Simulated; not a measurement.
# CH5GeNSi: the cost of one run

All numbers below are computed with an electronic-structure code (UKS PBE/def2-SVP).

**1. Starting point**

Bond lengths: Ge1–C2 1.901 Å, C2–N3 1.411 Å, C2–Si4 1.688 Å, N3–Si4 1.761 Å, Ge1–H5 1.514 Å, Ge1–H6 1.581 Å, Ge1–H7 1.583 Å, Si4–H8 1.472 Å, Si4–H9 1.404 Å. Angles (14 of 16 angles, heavy atoms first): Ge1–C2–N3 148.7°, Ge1–C2–Si4 142.7°, N3–C2–Si4 68.6°, C2–N3–Si4 63.1°, C2–Si4–N3 48.3°, C2–Ge1–H5 112.7°, C2–Ge1–H6 109.9°, C2–Ge1–H7 108.6°, C2–Si4–H8 107.0°, C2–Si4–H9 110.7°, N3–Si4–H8 113.9°, N3–Si4–H9 117.2°, H5–Ge1–H6 111.5°, H5–Ge1–H7 108.3°.

As a file:

```xyz
9

Ge    0.2940    1.1105   -1.0088
C    -0.4680   -0.3022    0.0093
N    -1.5518   -1.1782    0.2334
Si   -0.1390   -1.3804    1.2654
H     1.5571    0.6943   -1.7322
H     0.5441    2.3675   -0.0829
H    -0.7635    1.5832   -2.0882
H    -0.2010   -0.6113    2.5191
H     0.8166   -2.3297    0.8677
```

**2. Relaxing the start**

The input, input.yaml:

```yaml
crystal:
  periodic: [false, false, false]
  atoms:
    - { symbol: Ge, position_ang: [0.294, 1.1105, -1.0088] }
    - { symbol: C, position_ang: [-0.468, -0.3022, 0.0093] }
    - { symbol: "N", position_ang: [-1.5518, -1.1782, 0.2334] }
    - { symbol: Si, position_ang: [-0.139, -1.3804, 1.2654] }
    - { symbol: H, position_ang: [1.5571, 0.6943, -1.7322] }
    - { symbol: H, position_ang: [0.5441, 2.3675, -0.0829] }
    - { symbol: H, position_ang: [-0.7635, 1.5832, -2.0882] }
    - { symbol: H, position_ang: [-0.201, -0.6113, 2.5191] }
    - { symbol: H, position_ang: [0.8166, -2.3297, 0.8677] }
magnetization:
  spin_polarized: true
basis:
  gaussian: { orbitals: def2-SVP }
hamiltonian:
  xc: pbe
relax:
  f_tol: 0.02
  max_steps: 40
```

The run is started by

```
$ dft run input.yaml --threads 2 --pin off --max-ram 3072MiB --backend cpu --events-out ev --progress --plain --runs-dir out
```

**Question.** How long does this run take on 2 threads of Arm Neoverse N1, shared host, and how much memory does it need?

About 45 s, with a peak of 0.18 GiB.
